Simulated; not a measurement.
# RbRu: what a guessed cell relaxes into, part 2 of 2

The task: take a trial cell of RbRu to zero force and stress.

DFT PBE, scalar-relativistic, plane waves, PAW. Earlier steps stand in the parts before.

### 4 A further run, with the input changed

Contents of input.yaml:

```yaml
crystal:
  lattice:
    - [2.9556883104, 1.9e-09, 0.0]
    - [-1.4778441568, 2.5597011615, 0.0]
    - [0.0, 0.0, 5.910854994]
  atoms:
    - { symbol: Rb, position: [0.0, 0.0, 0.0] }
    - { symbol: Ru, position: [0.3333333333, 0.6666666667, 0.5] }
basis:
  ecutwfc: 420
kpoints:
  mp_grid: { grid: [5, 5, 3] }
hamiltonian:
  xc: pbe
scf:
  occupations: { method: tetrahedron_uncorrected }
output:
  forces: true
  eigenvalues: true
  stress: true
```

Command:

```console
> dft run input.yaml --threads 1 --pin off --max-ram 2048MiB --backend cpu --events-out ev --progress --plain --runs-dir out
```

The program printed, shortened:

```text
Warning: RAYON_NUM_THREADS=1 ignored (pool sized by the plan → 1); use --threads N
band count auto-derived: 18 (N_el = 25.0; filled up to band 13; 17 by the electrons, moments and atoms)
[...]
Pseudopotentials: kind: paw
Pseudopotential: Rb, paw, valence charge 9, recommended cutoff 420 eV (normal), Rb.paw
Pseudopotential: Ru, paw, valence charge 16, recommended cutoff 420 eV (normal), Ru.paw
Functional definition: PBE
[...]
Crystal: 2 atoms, lattice volume = 44.720 Å³
Basis set: ecut = 420 eV, 859 PW (Γ), exchange–correlation on 40×40×80 points (8 copies of the dense FFT grid, shifted against one another)
Bands: 18, of which v1, the nominal top of the filled ones, is band 13 counted from 1 (12 counted from 0)
Symmetry: 12 space group operations
Space group: P-6m2 (ITA 187), of the structure as read, at distance tolerance 3.5e-5 Å
k-points: 10 of 75 (time reversal used)
[...]
SCF iter   7: F=-9142.636755 eV  HF=-9142.636755 eV  |F-HF|=7.45e-9  |Δ(HF+E_count)|=   2.20e-7  Δρ=9.04e-6  dr2=3.13e-8  ethr=4.00e-10  ⟨swp⟩=5.8  Hψ=923  notcnv=0
[...]
SCF converged after 7 iterations
Free energy (F): -9142.636755 eV
[...]
E sigma→0 (E₀):  -9142.636755 eV
Entropy (-TS):   -0.003724 eV (-1.862 meV/atom)
Fermi energy:    12.734966 eV
[...]
--- Forces (eV/Å), atoms counted from 1 ---
  atom   1  Rb     0.00000000    -0.00000000     0.00000000
  atom   2  Ru     0.00000000     0.00000000     0.00000000
[...]
--- Stress (GPa, compression-positive) ---
        0.886159       0.000000       0.000000
        0.000000       0.886159       0.000000
        0.000000       0.000000      -0.599641
  P = ⅓ Tr σ = 0.3909 GPa (3.909 kbar)
--- Band table (eV; the first three rows and the last of 10) ---
  k-point 0: bands = ["-59.0979", "-28.9866", "-28.9866", "-28.9433", "-16.9340", "-0.7103", "1.7163", "1.7163", "8.1905", "10.7763", "11.7888", "11.7888", "13.3432", "13.3432", "14.9193", "15.0810", "18.7220", "18.7220"]
[...]
```

Run time: 0.92 s. Hardware: 1 thread of Arm Neoverse V2, shared host; peak memory 0.26 GiB.

### 5 A look at that input

The run converged and reported no error, with warnings (band table not solved further). Convergence says nothing about whether the input makes sense.

The shortest distance in the input is 2.96 Å.


| run | ending | energy change | pressure (GPa) | gap (eV) | force (eV/Å) | cycles | time |
| --- | --- | --- | --- | --- | --- | --- | --- |
| step 3 | converged | 0 | 0.0 | 0.00 | 0.00 | - | 6.2 min |
| altered | converged | +57.0 meV/atom (σ→0) | 0.4 | 0.00 | 0.00 | 7 | 0.92 s |

Changing the k-point mesh and smearing moves the energy by +57.0 meV/atom (σ→0 values), and the pressure goes from 0.0 to 0.4 GPa. More than one kind of setting changed, and this run alone doesn't tell their shares apart.

### 6 Second relaxation, mesh chosen anew

Contents of input.yaml:

```yaml
crystal:
  lattice:
    - [2.9556883104, 1.9e-09, 0.0]
    - [-1.4778441568, 2.5597011615, 0.0]
    - [0.0, 0.0, 5.910854994]
  atoms:
    - { symbol: Rb, position: [0.0, 0.0, 0.0] }
    - { symbol: Ru, position: [0.3333333333, 0.6666666667, 0.5] }
basis:
  ecutwfc: 420
kpoints:
  mp_grid: { grid: [21, 21, 10] }
hamiltonian:
  xc: pbe
scf:
  occupations: { method: gaussian, width: 0.1 }
output:
  forces: true
  stress: true
  eigenvalues: true
relax:
  adjacent_minimum: "off"
  f_tol: 0.01
  max_steps: 80
  cell: { stress_tol: 0.05 }
```

Command:

```console
> dft run input.yaml --threads 1 --pin off --max-ram 2048MiB --backend cpu --events-out ev --progress --plain --runs-dir out
```

The program printed, shortened:

```text
Warning: RAYON_NUM_THREADS=1 ignored (pool sized by the plan → 1); use --threads N
[...]
[... 4 set-up lines as earlier in the session ...]
[...]
Crystal: 2 atoms, lattice volume = 44.720 Å³
Basis set: ecut = 420 eV, 859 PW (Γ), exchange–correlation on 40×40×80 points (8 copies of the dense FFT grid, shifted against one another)
Bands: 17, of which v1, the nominal top of the filled ones, is band 13 counted from 1 (12 counted from 0)
[... 2 set-up lines as earlier in the session ...]
k-points: 288 of 4410 (time reversal used)
[...]
--- Stress (GPa, compression-positive) ---
        0.003733       0.000000       0.000000
        0.000000       0.003733       0.000000
        0.000000       0.000000       0.013455
  P = ⅓ Tr σ = 0.0070 GPa (0.070 kbar)
--- Band table (eV; the first three rows and the last of 288) ---
  k-point 0: bands = ["-59.2020", "-29.0755", "-29.0755", "-29.0477", "-16.9646", "-0.7292", "1.6816", "1.6816", "8.2081", "10.7358", "11.7531", "11.7531", "13.2723", "13.2723", "14.8909", "15.0765", "18.6872"]
[...]
--- Relaxed structure (1 steps of the walk, 1 accepted, 1 SCFs on fresh bases) ---
  F+E_penalty+E_count = -9142.75974825 eV   max|allowed force component| = 4.626e-18 eV/Å   (the final SCF, on the basis selected at the relaxed cell)
  cell:  # Å, volume = 44.7196 Å³
    - [2.9556883103855056, 1.8737604586918824e-9, 0.0]
    - [-1.477844156815477, 2.5597011615256724, 0.0]
    - [0.0, 0.0, 5.910854994]
  atoms:
    - { symbol: Rb, position: [0.0, -2.775557561562892e-17, 0.0] }
    - { symbol: Ru, position: [0.3333333333333333, 0.6666666666666666, 0.49999999999999994] }
```

Wall time 40 s (1 thread of Arm Neoverse V2, shared host); peak memory 0.51 GiB.

The steps of the relaxation:

| step | energy from step 1 (eV/cell) | largest force component (eV/Å) | pressure (GPa) | volume (Å³) |
| --- | --- | --- | --- | --- |
| 1 | 0.0000 | 0.0000 | 0.01 | 44.72 |
| 2 | 0.0000 | 0.0000 | 0.01 | 44.72 |

Step 1 is the start. Step 2 repeats the geometry before it on a plane-wave basis chosen anew for that cell, so its energy need not be comparable with the rows above.

|  | before | after | change |
| --- | --- | --- | --- |
| a (Å) | 2.956 | 2.956 | 0.0 % |
| b (Å) | 2.956 | 2.956 | 0.0 % |
| c (Å) | 5.911 | 5.911 | 0.0 % |
| volume (Å³/atom) | 22.36 | 22.36 | 0.0 % |
| shortest distance (Å) | 2.956 | 2.956 | 0.0 % |
| space group (0.01 Å) | P-6m2 | P-6m2 | same |

Forces and stress were held to the start's 12 operations: a distortion of lower symmetry was not tested.

### 7 What came out

What follows sums up all 2 parts. Changes of volume or cell count from the first structure of part 1.

```
                              quantity                                                                       value
symmetry at the end (tolerance 0.05 Å)                                                 space group P-6m2 (No. 187)
                     conventional cell  a = 2.956 Å, b = 2.956 Å, c = 5.911 Å, α = 90.00°, β = 90.00°, γ = 120.00°
                                volume                                                               22.36 Å³/atom
              energy over the elements                                                               +1.64 eV/atom
                       gap on the mesh                                                                none (metal)
```

**Reading.** The space group P-6m2 (No. 187) is kept, and the volume per atom shrinks by 56.3 % from the first guess. With a positive formation energy it can't be a ground state. No finished test with a distortion of lower symmetry is shown, so the end may be a saddle point.
